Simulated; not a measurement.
# GeRh: the cost of one run

Program: an electronic-structure code. Level of theory: DFT PBE, scalar-relativistic, plane waves, PAW. These are calculated values, not measurements.

1 further run of the same task is left out (set aside as unsound or not needed).

**1. The structure to begin with**

The structure is orthorhombic, space group Pnma (No. 62). Conventional cell: a = 5.711 Å, b = 3.337 Å, c = 6.492 Å, α = 90.00°, β = 90.00°, γ = 90.00°. Ge (site symmetry m) has 6 Rh at 2.49 to 2.58 Å as nearest neighbours. Rh (site symmetry m) has 6 Ge at 2.49 to 2.58 Å as nearest neighbours.

As a file:

```cif
data_structure
_symmetry_space_group_name_H-M 'Pnma'
_symmetry_Int_Tables_number 62
_cell_length_a 5.7110
_cell_length_b 3.3373
_cell_length_c 6.4923
_cell_angle_alpha 90.000
_cell_angle_beta 90.000
_cell_angle_gamma 90.000
_cell_volume 123.74
loop_
_atom_site_label
_atom_site_type_symbol
_atom_site_symmetry_multiplicity
_atom_site_Wyckoff_symbol
_atom_site_fract_x
_atom_site_fract_y
_atom_site_fract_z
_atom_site_occupancy
Ge1 Ge 4 c 0.80705 0.75000 0.56522 1
Rh1 Rh 4 c 0.99535 0.75000 0.20325 1
```

It is the result of an earlier relaxation at this level (volume 15.47 Å³/atom; gap on the mesh: none (metal)).

**2. Tight relaxation for the response runs, with the smearing for a metal**

Response functions are second derivatives at a minimum, so forces and stress are first brought close to zero on the mesh and occupations that the response runs use.

Input file input.yaml:

```yaml
crystal:
  lattice:
    - [5.7110133167, 0.0, 0.0]
    - [0.0, 3.3373311259, 0.0]
    - [0.0, 0.0, 6.4922963354]
  atoms:
    - { symbol: Ge, position: [0.807052186, 0.75, 0.5652161599] }
    - { symbol: Ge, position: [0.192947814, 0.25, 0.4347838401] }
    - { symbol: Ge, position: [0.692947814, 0.25, 0.0652161599] }
    - { symbol: Ge, position: [0.307052186, 0.75, 0.9347838401] }
    - { symbol: Rh, position: [0.9953531734, 0.75, 0.2032525447] }
    - { symbol: Rh, position: [0.0046468266, 0.25, 0.7967474553] }
    - { symbol: Rh, position: [0.5046468266, 0.25, 0.7032525447] }
    - { symbol: Rh, position: [0.4953531734, 0.75, 0.2967474553] }
basis:
  ecutwfc: 420
kpoints:
  mp_grid: { grid: [6, 12, 6] }
hamiltonian:
  xc: pbe
scf:
  occupations: { method: fermi_dirac, width: 0.15 }
output:
  forces: true
  stress: true
  eigenvalues: true
relax:
  adjacent_minimum: "off"
  f_tol: 0.001
  max_steps: 60
  cell: { stress_tol: 0.01 }
```

Started as:

```
dft run input.yaml --threads 4 --pin off --max-ram 10240MiB --backend cpu --events-out ev --progress --plain --runs-dir out
```

What time and memory should one allow on 4 threads of AMD EPYC 9R45 (Zen 5), shared host?

About 25 s, with a peak of 1.1 GiB.
